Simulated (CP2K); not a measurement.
**SnSiNH7O (SMILES N[SiH2][SnH2][OH]) at GFN1-xTB**

Aim: the vertical ionisation energy of SnSiNH7O at GFN1-xTB, from 2 runs. 

The results are computed with CP2K 2026.2.

2 further runs of the same task are left out: 1 that didn't finish, 1 set aside as unsound or not needed.

## (1) The system as given

SnSiNH7O has 11 atoms, charge 0, and is taken as a singlet. As SMILES, `N[SiH2][SnH2][OH]`. The shape comes from GFN2-xTB, which is rough for such elements, and wasn't checked as a minimum. This is one conformer, not always the lowest.

Bond lengths: N1–Si2 1.701 Å, Si2–Sn3 2.524 Å, Sn3–O4 2.022 Å, N1–H5 1.009 Å, N1–H6 1.006 Å, Si2–H7 1.468 Å, Si2–H8 1.460 Å, Sn3–H9 1.739 Å, Sn3–H10 1.737 Å, O4–H11 0.953 Å. Some angles: N1–Si2–Sn3 101.7°, Si2–Sn3–O4 93.6°, N1–Si2–H7 119.0°, N1–Si2–H8 109.4°, Sn3–Si2–H7 105.9°, Sn3–Si2–H8 109.7°, Si2–N1–H5 117.2°, Si2–N1–H6 122.0°, Si2–Sn3–H9 124.5°, Si2–Sn3–H10 127.8°.

## (2) Energy and forces at GFN1-xTB

Contents of molecule.xyz:

```xyz
11

N     -0.457220     1.687920    -0.690370
Si     0.225090     1.171740     0.780200
Sn     0.701980    -1.259130     0.295890
O     -0.917570    -1.472410    -0.895670
H     -0.977570     1.006160    -1.222610
H     -0.840880     2.611230    -0.805680
H     -0.603050     1.185720     1.991810
H      1.479490     1.882480     1.009380
H      0.504530    -2.549170     1.445070
H      1.982100    -1.919370    -0.674810
H     -1.096890    -2.345180    -1.233190
```

Contents of qs.inp:

```
&FORCE_EVAL
   METHOD QS
   &DFT
      ! Quickstep
      &QS
         METHOD XTB
         EPS_DEFAULT 1.0E-10
         &XTB
            GFN_TYPE 1
            CHECK_ATOMIC_CHARGES F
         &END XTB
      &END QS
      ! cluster boundary conditions
      &POISSON
         PERIODIC NONE
         POISSON_SOLVER ANALYTIC
      &END POISSON
      ! SCF settings
      &SCF
         SCF_GUESS ATOMIC
         EPS_SCF 1.0E-06
         MAX_SCF 50
         &OT
            MINIMIZER DIIS
            PRECONDITIONER FULL_ALL
         &END OT
         &OUTER_SCF
            EPS_SCF 1.0E-06
            MAX_SCF 5
         &END OUTER_SCF
      &END SCF
      &PRINT
         &MOMENTS
            PERIODIC F
            REFERENCE COM
            MAX_MOMENT 1
         &END MOMENTS
         &MO_CUBES
            NLUMO 3
            NHOMO -1
            WRITE_CUBE F
         &END MO_CUBES
         &HIRSHFELD OFF
         &END HIRSHFELD
      &END PRINT
   &END DFT
   ! structure
   &SUBSYS
      ! vacuum box
      &CELL
         ABC 19.1 21.2 19.2
         PERIODIC NONE
      &END CELL
      &TOPOLOGY
         COORD_FILE_NAME molecule.xyz
         COORD_FILE_FORMAT XYZ
         &CENTER_COORDINATES
         &END CENTER_COORDINATES
      &END TOPOLOGY
   &END SUBSYS
   &PRINT
      &FORCES ON
      &END FORCES
   &END PRINT
&END FORCE_EVAL
&GLOBAL
   PROJECT qs
   RUN_TYPE ENERGY_FORCE
   PRINT_LEVEL MEDIUM
&END GLOBAL
```

Run with:

```
$ OMP_NUM_THREADS=1 cp2k.psmp -i qs.inp > qs.out 2>&1
```

What it wrote:

```text
CP2K| version string:                                       CP2K version 2026.2
[...]
 GLOBAL| Method name                                                        CP2K
[...]
 GLOBAL| Run type                                                   ENERGY_FORCE
[...]
                             - Atoms:                                         11
[...]
                             - Spherical basis functions:                     40
[...]
 Number of electrons:                                                         26
[...]
     1 OT DIIS     0.15E+00    0.0     0.10618644       -15.8926923837 -1.59E+01
[...]
    17 OT DIIS     0.15E+00    0.0     0.00000067       -16.0703587402 -1.09E-10
  *** SCF run converged in    17 steps ***
[...]
 TB_DIPOLE| Moment [Debye]          0.34933041       2.11461386       0.61429469
 TB_DIPOLE| Derivative [a.u.]       0.00000000       0.00000000       0.00000000
[...]
 ENERGY| Total FORCE_EVAL ( QS ) energy [hartree]            -16.070358740211766
 FORCES| Atomic forces [hartree/bohr]
 FORCES|   Atom     x               y               z               |f|
 FORCES|      1 -2.86982701E-03 -2.86000949E-03  1.33766715E-02   1.39767987E-02
 FORCES|      2  5.96983959E-03  2.44878277E-03  6.20681710E-03   8.95321731E-03
 FORCES|      3  5.91517441E-03 -1.25828327E-02  9.96262653E-04   1.39394944E-02
 FORCES|      4  4.31139111E-03 -4.64248966E-03  1.03444817E-03   6.41957058E-03
 FORCES|      5 -6.57848462E-04  3.84238394E-04 -5.62055371E-03   5.67195096E-03
 FORCES|      6 -9.57193306E-04  1.57336363E-03 -7.26670788E-03   7.49644820E-03
 FORCES|      7  2.66597500E-03  2.90880493E-03 -4.60418590E-03   6.06358777E-03
 FORCES|      8 -4.46312495E-03  4.79717779E-04  4.69358536E-04   4.51330377E-03
 FORCES|      9 -3.94145829E-04  5.86869376E-03 -6.35692840E-03   8.66068451E-03
 FORCES|     10 -6.66110003E-03  3.24401137E-03  3.05148683E-03   8.01282942E-03
 FORCES|     11 -2.85914053E-03  3.17771916E-03 -1.28666893E-03   4.46409012E-03
 FORCES| Sum     2.81892565E-17  5.80698684E-16 -1.58293517E-17
 FORCES| Total atomic force                                       5.81597940E-16
[...]
```

Run time: 0.5 s. Hardware: 1 thread of Arm Neoverse V1, shared host.

## (3) The doublet cation

molecule.xyz is that of step 2.

Contents of calc.inp:

```
&GLOBAL
    PROJECT calc
    RUN_TYPE ENERGY_FORCE
    PRINT_LEVEL MEDIUM
&END GLOBAL

&FORCE_EVAL
    METHOD QS
    &DFT
        CHARGE 1
        MULTIPLICITY 2
        UNRESTRICTED_KOHN_SHAM T
        &QS
            METHOD XTB
            EPS_DEFAULT 1.0E-10
            &XTB
                GFN_TYPE 1
                CHECK_ATOMIC_CHARGES F
            &END XTB
        &END QS
        &POISSON
            PERIODIC NONE
            POISSON_SOLVER ANALYTIC
        &END POISSON
        ! SCF settings
        &SCF
            SCF_GUESS ATOMIC
            EPS_SCF 1.0E-06
            MAX_SCF 50
            &OT
                MINIMIZER DIIS
                PRECONDITIONER FULL_ALL
            &END OT
            &OUTER_SCF
                EPS_SCF 1.0E-06
                MAX_SCF 8
            &END OUTER_SCF
        &END SCF
        ! extra output
        &PRINT
            &MOMENTS
                PERIODIC F
                REFERENCE COM
                MAX_MOMENT 1
            &END MOMENTS
            &MO_CUBES
                NLUMO 1
                NHOMO -1
                WRITE_CUBE F
            &END MO_CUBES
            &HIRSHFELD OFF
            &END HIRSHFELD
        &END PRINT
    &END DFT
    &SUBSYS
        &CELL
            ABC 19.1 21.2 19.2
            PERIODIC NONE
        &END CELL
        &TOPOLOGY
            COORD_FILE_NAME molecule.xyz
            COORD_FILE_FORMAT XYZ
            &CENTER_COORDINATES
            &END CENTER_COORDINATES
        &END TOPOLOGY
    &END SUBSYS
    ! extra output
    &PRINT
        &FORCES ON
        &END FORCES
    &END PRINT
&END FORCE_EVAL
```

Run with:

```
$ OMP_NUM_THREADS=1 cp2k.psmp -i calc.inp > calc.out 2>&1
```

What it wrote:

```text
CP2K| version string:                                       CP2K version 2026.2
[...]
 GLOBAL| Method name                                                        CP2K
[...]
 GLOBAL| Run type                                                   ENERGY_FORCE
[...]
                             - Atoms:                                         11
[...]
                             - Spherical basis functions:                     40
[...]
 Number of electrons:                                                         13
[...]
     1 OT DIIS     0.15E+00    0.0     0.07039977       -15.3321129272 -1.53E+01
[...]
    32 OT DIIS     0.15E+00    0.0     0.00000092       -15.5595815302 -5.90E-10
  *** SCF run converged in    32 steps ***
[...]
 TB_DIPOLE| Moment [Debye]          0.48888279       3.16464914       1.35447196
 TB_DIPOLE| Derivative [a.u.]       0.00000000       0.00000000       0.00000000
[...]
 ENERGY| Total FORCE_EVAL ( QS ) energy [hartree]            -15.559581530800147
 FORCES| Atomic forces [hartree/bohr]
 FORCES|   Atom     x               y               z               |f|
 FORCES|      1  1.23462469E-03 -1.34600206E-02  2.26616797E-02   2.63865152E-02
 FORCES|      2 -3.55888192E-03  3.61179809E-02  3.54326644E-03   3.64654484E-02
 FORCES|      3 -2.63922511E-03 -4.46153265E-02 -1.45700998E-02   4.70083043E-02
 FORCES|      4  2.02542264E-02  4.32915576E-03  1.39021824E-02   2.49448582E-02
 FORCES|      5 -3.25055181E-03  8.93771463E-04 -9.17604116E-03   9.77571715E-03
 FORCES|      6 -5.72314282E-04  4.19101041E-03 -8.67017465E-03   9.64697053E-03
 FORCES|      7  5.67733595E-04 -5.33750163E-03 -3.67108256E-03   6.50292951E-03
 FORCES|      8  7.43955316E-04 -4.03099444E-03 -1.18510696E-03   4.26695022E-03
 FORCES|      9 -3.86101961E-03  1.04255133E-02  6.27550683E-04   1.11351974E-02
 FORCES|     10 -3.10728050E-03  1.09282665E-02 -2.72357891E-04   1.13646989E-02
 FORCES|     11 -5.81126673E-03  5.58144751E-04 -3.18981625E-03   6.65261410E-03
 FORCES| Sum     3.33934269E-16  4.49943902E-16  3.77302356E-16
 FORCES| Total atomic force                                       6.75513641E-16
[...]
```

Run time: 0.91 s. Hardware: 1 thread of Arm Neoverse V1, shared host.

## (4) Results

At GFN1-xTB:

| quantity | value |
| --- | --- |
| singlet SnSiNH7O: total energy | -16.07036 Eh |
| singlet SnSiNH7O: dipole moment (from atomic charges alone) | 2.23 D |
| singlet SnSiNH7O: HOMO energy | -11.29 eV |
| singlet SnSiNH7O: dispersion energy | -9.63 kJ/mol |
| singlet SnSiNH7O: largest force on an atom | 0.719 eV/Å |
| doublet cation: total energy | -15.55958 Eh |
| doublet cation: HOMO energy (highest over α and β) | -16.51 eV |
| doublet cation: dispersion energy | -9.63 kJ/mol |
| doublet cation: largest force on an atom | 2.417 eV/Å |
| vertical ionisation energy (to the doublet cation) | 13.899 eV |

The vertical ionisation energy comes to 13.90 eV (1341 kJ/mol). The largest force (singlet SnSiNH7O) is 0.72 eV/Å: the shape isn't a stationary point for this species at this level. No empirical shift is applied, and without it xTB methods put this difference several eV too high. The dipole (singlet SnSiNH7O) comes from point charges on the atoms alone, without atomic dipoles, so it is partial.
